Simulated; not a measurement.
# S: which structure wins at one pressure, part 3 of 4

Aim: bring S in several structures (fcc, bcc, hcp, beta tin, sc, A7) to one pressure and rank them by enthalpy. The pressure is set by scaling the first phase. Methods of the runs shown: LAPW. Companion runs by PAW are cited.

DFT PBE; a cell built from a prototype (fcc type), not taken from measurement. Earlier steps stand in the parts before.

### Step 6. Sc relaxed under pressure, LAPW

Contents of input.yaml:

```yaml
crystal:
  lattice:
    - [2.2876176315, 0.0, 0.0]
    - [0.0, 2.2876176315, 0.0]
    - [0.0, 0.0, 2.2876176315]
  atoms:
    - { symbol: S, position: [0.0, 0.0, 0.0] }
kpoints:
  mp_grid: { grid: [16, 16, 16] }
scf:
  occupations: { method: fermi_dirac, width: 0.08 }
hamiltonian:
  xc: pbe
  pseudopotentials: { kind: all_electron, lapw: { basis_error: 0.0005 } }
output:
  forces: true
  stress: true
  eigenvalues: true
relax:
  f_tol: 0.005
  max_steps: 12
  cell: { p_target: 58.0, stress_tol: 0.03 }
```

Started as:

```
$ dft run input.yaml --threads 1 --pin off --max-ram 3584MiB --backend cpu --events-out ev --progress --plain --runs-dir out
```

The program printed:

```text
The last accepted step is kept in <dir> (removed where the run ends without a failure and the disk answers)
LAPW: plane waves up to 8.290 Å⁻¹, error target 5.0e-4 eV per atom; small_component_spin mean_spin; S in spheres of 1.109 Å, 14 of its electrons in bands, Dirac shells []
Engine: dft
Pseudopotentials: kind: all_electron
Pseudopotential: S, LAPW, valence charge 14, Koelling and Harmon's equation, gaussian nucleus
Functional definition: PBE
  parameter kappa = 0.804
  parameter beta = 0.06672455060314922
  exchange = pbe_x(kappa = kappa, mu = beta*pi^2/3)
  correlation = pbe_c(beta = beta)
Crystal: 1 atoms, lattice volume = 11.972 Å³
Basis set: ecut = 261.8124119839611 eV, 123 PW (Γ), exchange–correlation at level 2
Bands: 11, of which v1, the nominal top of the filled ones, is band 7 counted from 1 (6 counted from 0)
Symmetry: 48 space group operations
Space group: Pm-3m (ITA 221), of the structure as read, at distance tolerance 2.3e-5 Å
k-points: 165 of 4096
Non-local potential: S, projectors of the file, none
Initial density: superposition of atomic densities (chi_scale 0.1, normalization cell)
Initial wavefunctions: plane waves of lowest kinetic energy (no species holds an atomic orbital)
Functional: x = pbe(κ = 0.804, μ = 0.2195149727645171), c = pbe(β = 0.06672455060314922)
iter 1 solved again at ethr=6.43e-4 eV; its pass at ethr=1.00e-1 eV (dr2=9.00e-2 eV) is discarded
SCF iter   1: F=—  HF=-10861.348618 eV  |F-HF|=—  |Δ(HF+E_count)|=         —  Δρ=3.17e-2  dr2=9.00e-2  ethr=6.43e-4  ⟨swp⟩=2.4  Hψ=13065  notcnv=0
preconditioner: auto → none  [metal: Δε(μ)=0.139 eV  Ē_g=17.673 eV  σ=0.080 eV  W_gap=0.35  n_scr=6 (ndim 8)  ℏωp=26.3 eV  f_vac=0.000  D(μ)=0.31/eV (n_scr^D=0)  sad-step TF]
SCF iter   2: F=—  HF=-10861.341240 eV  |F-HF|=—  |Δ(HF+E_count)|=   7.38e-3  Δρ=2.11e-2  dr2=4.36e-2  ethr=6.43e-4  ⟨swp⟩=2.0  Hψ=4968  notcnv=0  defer=1
iter 3 solved again at ethr=1.43e-6 eV; its pass at ethr=3.11e-4 eV (dr2=2.00e-4 eV) is discarded
SCF iter   3: F=—  HF=-10861.336530 eV  |F-HF|=—  |Δ(HF+E_count)|=   4.71e-3  Δρ=1.37e-3  dr2=2.00e-4  ethr=1.43e-6  ⟨swp⟩=2.1  Hψ=9068  notcnv=0
SCF iter   4: F=—  HF=-10861.336820 eV  |F-HF|=—  |Δ(HF+E_count)|=   2.90e-4  Δρ=1.78e-4  dr2=3.87e-6  ethr=1.43e-6  ⟨swp⟩=2.9  Hψ=5176  notcnv=0
SCF iter   5: F=-10861.336817 eV  HF=-10861.336817 eV  |F-HF|=9.42e-8  |Δ(HF+E_count)|=   2.42e-6  Δρ=2.66e-5  dr2=4.76e-8  ethr=2.76e-8  ⟨swp⟩=2.1  Hψ=4974  notcnv=0
SCF 1 converged in 5 iterations: F = -10861.336817 eV  dr2 = 4.76e-8
relax step   1: F+E_penalty+E_count = -10861.33681718 eV  Δ(F+E_penalty+E_count) = +0.000e0 eV  max|allowed force component| = 0.000e0 eV/Å  Δτ_max = 0.0000 Å  P = +58.113 GPa  Ω = 11.972 Å³  (5 SCF iters, accepted)
Crystal: 1 atoms, lattice volume = 11.975 Å³
Basis set: ecut = 261.75637457522635 eV, 123 PW (Γ), exchange–correlation at level 2
Initial density: handed on by an earlier stage of this run
Initial wavefunctions: those handed on with the density
iter 1 solved again at ethr=2.85e-10 eV; its pass at ethr=1.00e-1 eV (dr2=3.99e-8 eV) is discarded
SCF iter   1: F=—  HF=-10861.338211 eV  |F-HF|=—  |Δ(HF+E_count)|=         —  Δρ=2.62e-5  dr2=4.02e-8  ethr=2.85e-10  ⟨swp⟩=4.9  Hψ=10094  notcnv=0
preconditioner: auto → none  [metal: Δε(μ)=0.075 eV  Ē_g=17.667 eV  σ=0.080 eV  W_gap=0.22  n_scr=6 (ndim 8)  ℏωp=26.3 eV  f_vac=0.000  D(μ)=0.30/eV (n_scr^D=0)]
SCF iter   2: F=-10861.338211 eV  HF=-10861.338211 eV  |F-HF|=3.26e-8  |Δ(HF+E_count)|=   2.64e-7  Δρ=1.45e-5  dr2=1.38e-8  ethr=2.85e-10  ⟨swp⟩=2.8  Hψ=5097  notcnv=0
SCF 2 converged in 2 iterations: F = -10861.338211 eV  dr2 = 1.38e-8
relax step   2: F+E_penalty+E_count = -10861.33821087 eV  Δ(F+E_penalty+E_count) = -1.394e-3 eV  max|allowed force component| = 0.000e0 eV/Å  Δτ_max = 0.0000 Å  P = +58.046 GPa  Ω = 11.975 Å³  (2 SCF iters, accepted)
Crystal: 1 atoms, lattice volume = 11.978 Å³
Basis set: ecut = 261.71756960267476 eV, 123 PW (Γ), exchange–correlation at level 2
iter 1 solved again at ethr=9.57e-11 eV; its pass at ethr=1.00e-1 eV (dr2=1.34e-8 eV) is discarded
SCF iter   1: F=—  HF=-10861.339175 eV  |F-HF|=—  |Δ(HF+E_count)|=         —  Δρ=1.57e-5  dr2=1.30e-8  ethr=9.57e-11  ⟨swp⟩=5.0  Hψ=10183  notcnv=0
preconditioner: auto → none  [metal: Δε(μ)=0.074 eV  Ē_g=17.666 eV  σ=0.080 eV  W_gap=0.22  n_scr=6 (ndim 8)  ℏωp=26.3 eV  f_vac=0.000  D(μ)=0.30/eV (n_scr^D=0)]
SCF iter   2: F=-10861.339175 eV  HF=-10861.339175 eV  |F-HF|=9.80e-9  |Δ(HF+E_count)|=   2.11e-7  Δρ=8.55e-6  dr2=4.09e-9  ethr=9.29e-11  ⟨swp⟩=2.8  Hψ=5101  notcnv=0
SCF 3 converged in 2 iterations: F = -10861.339175 eV  dr2 = 4.09e-9
relax step   3: F+E_penalty+E_count = -10861.33917546 eV  Δ(F+E_penalty+E_count) = -9.646e-4 eV  max|allowed force component| = 0.000e0 eV/Å  Δτ_max = 0.0000 Å  P = +58.000 GPa  Ω = 11.978 Å³  (2 SCF iters, accepted)
iter 1 solved again at ethr=2.92e-11 eV; its pass at ethr=1.00e-1 eV (dr2=4.08e-9 eV) is discarded
SCF iter   1: F=—  HF=-10861.339175 eV  |F-HF|=—  |Δ(HF+E_count)|=         —  Δρ=8.55e-6  dr2=4.08e-9  ethr=2.92e-11  ⟨swp⟩=3.0  Hψ=9257  notcnv=0
SCF iter   2: F=-10861.339175 eV  HF=-10861.339175 eV  |F-HF|=2.86e-9  |Δ(HF+E_count)|=   1.93e-7  Δρ=4.67e-6  dr2=1.28e-9  ethr=2.92e-11  ⟨swp⟩=2.9  Hψ=5174  notcnv=0
SCF 4 converged in 2 iterations: F = -10861.339175 eV  dr2 = 1.28e-9
relax step   4: F+E_penalty+E_count = -10861.33917546 eV  Δ(F+E_penalty+E_count) = +4.098e-9 eV  max|allowed force component| = 0.000e0 eV/Å  Δτ_max = 0.0000 Å  P = +58.000 GPa  Ω = 11.978 Å³  stress off target by 7.18e-5 GPa  SCF on the basis re-selected at this cell (its energy is not comparable with the rows above)  (2 SCF iters)
basis re-selected at this cell: Δ(F+E_penalty+E_count) = +4.098e-9 eV, ΔP = +0.000 GPa vs the last step (what re-selecting the basis moved, after the strain that the cell walked since its last selection, with what the two solves' SCF thresholds leave and, on support functions, any second-order correction that the steps lacked; it is no measure of the basis error at this ecutwfc). This SCF's stress stands 7.18e-5 GPa from its target on what of the cell is left free (relax.cell.stress_tol is 3.00e-2 GPa) and its largest allowed force component is 0.00e0 eV/Å (relax.f_tol is 5.00e-3 eV/Å): within both
SCF converged after 2 iterations
Free energy (F): -10861.339175 eV
Harris-Foulkes:  -10861.339175 eV  (|F-HF|=2.86e-9)
Internal energy: -10861.332698 eV  (E = F + TS)
E sigma→0 (E₀):  -10861.335937 eV
Entropy (-TS):   -0.006478 eV (-6.478 meV/atom)
Fermi energy:    16.703513 eV
--- Per-component energies (eV) ---
  E_band       = -1153.427936
  E_kinetic    = 10920.992702
  E_xc         = -700.534548
  E_electrostatic = -21081.790851  (all electrons and nuclei)
  E_smearing   = -0.006478  (= −TS)
  E_closure    = 0.000000  (closes the sum)
  E_atoms      = -10858.582441  (free atoms, spherical and without spin; not in F)
  Σ components = -10861.339175   (vs F -10861.339175, Δ=0.00e0)
  Basis errors (estimates in eV, not in F): energy 3.0e-4 per atom: plane waves 2.9e-4 (1.7e-4 summed), levels above the bands 5.9e-63, relativity 7.9e-9, radial functions 1.3e-5, core shells 3.9e-16; eigenvalues (radial functions only) 2.3e-6; not estimated: angular momenta, meshes, grids; target (lapw.basis_error) 5.0e-4; muffin-tin radii S 1.110 Å
--- Forces (eV/Å), atoms counted from 1 ---
  atom   1  S      0.00000000    -0.00000000    -0.00000000
  max |Σ_I F_I| component: 1.08e-32 eV/Å
--- Stress (GPa, compression-positive) ---
       58.000072      -0.000000       0.000000
       -0.000000      58.000072      -0.000000
        0.000000      -0.000000      58.000072
  P = ⅓ Tr σ = 58.0001 GPa (580.001 kbar)
--- Band table (eV; the first three rows and the last of 165) ---
  k-point 0: bands = ["-191.2946", "-136.0824", "-136.0824", "-136.0824", "-4.8708", "18.8954", "18.8954", "18.8954", "22.1687", "22.1687", "30.0987"]
  k-point 1: bands = ["-191.2946", "-136.0825", "-136.0824", "-136.0824", "-4.7726", "17.4489", "18.9686", "18.9686", "22.2444", "23.5056", "30.4128"]
  k-point 2: bands = ["-191.2945", "-136.0829", "-136.0824", "-136.0824", "-4.4793", "15.0877", "19.1851", "19.1851", "22.4666", "25.4586", "31.4067"]
  k-point 164: bands = ["-191.2934", "-136.0851", "-136.0851", "-136.0851", "10.3226", "11.1186", "11.1186", "11.1186", "20.0699", "20.0699", "20.0699"]
--- Relaxed structure (3 steps of the walk, 3 accepted, 1 SCFs on fresh bases) ---
  F+E_penalty+E_count = -10861.33917546 eV   max|allowed force component| = 0.000e0 eV/Å   (the final SCF, on the basis selected at the relaxed cell)
  cell:  # Å, volume = 11.9781 Å³
    - [2.2880320924999236, 1.1555579666323415e-33, 0.0]
    - [1.1555579666323415e-33, 2.2880320924999236, -3.209883240645393e-35]
    - [0.0, -3.209883240645393e-35, 2.2880320924999236]
  atoms:
    - { symbol: S, position: [0.0, 0.0, 0.0] }
```

It took 12 s on 1 thread of AMD EPYC 7R43 (Zen 3), shared host; peak memory 0.32 GiB.

Step by step:

```
step  energy from step 1 (eV/cell)  largest force component (eV/Å)  pressure (GPa)  volume (Å³)
   1                        0.0000                          0.0000           58.11        11.97
   2                       -0.0014                          0.0000           58.05        11.98
   3                       -0.0024                          0.0000           58.00        11.98
   4                       -0.0024                          0.0000           58.00        11.98
```

Step 1 is the start. Step 4 repeats the geometry before on a plane-wave basis chosen anew for that cell, so the energy can jump there without any move; the table keeps such jumps.

| input's cell | before | after | change |
| --- | --- | --- | --- |
| a (Å) | 2.288 | 2.288 | +0.0 % |
| b (Å) | 2.288 | 2.288 | +0.0 % |
| c (Å) | 2.288 | 2.288 | +0.0 % |
| volume (Å³/atom) | 11.97 | 11.98 | +0.1 % |

In short: pressure 58.00 GPa; no gap.

(Part 3 of 4 ends here.)
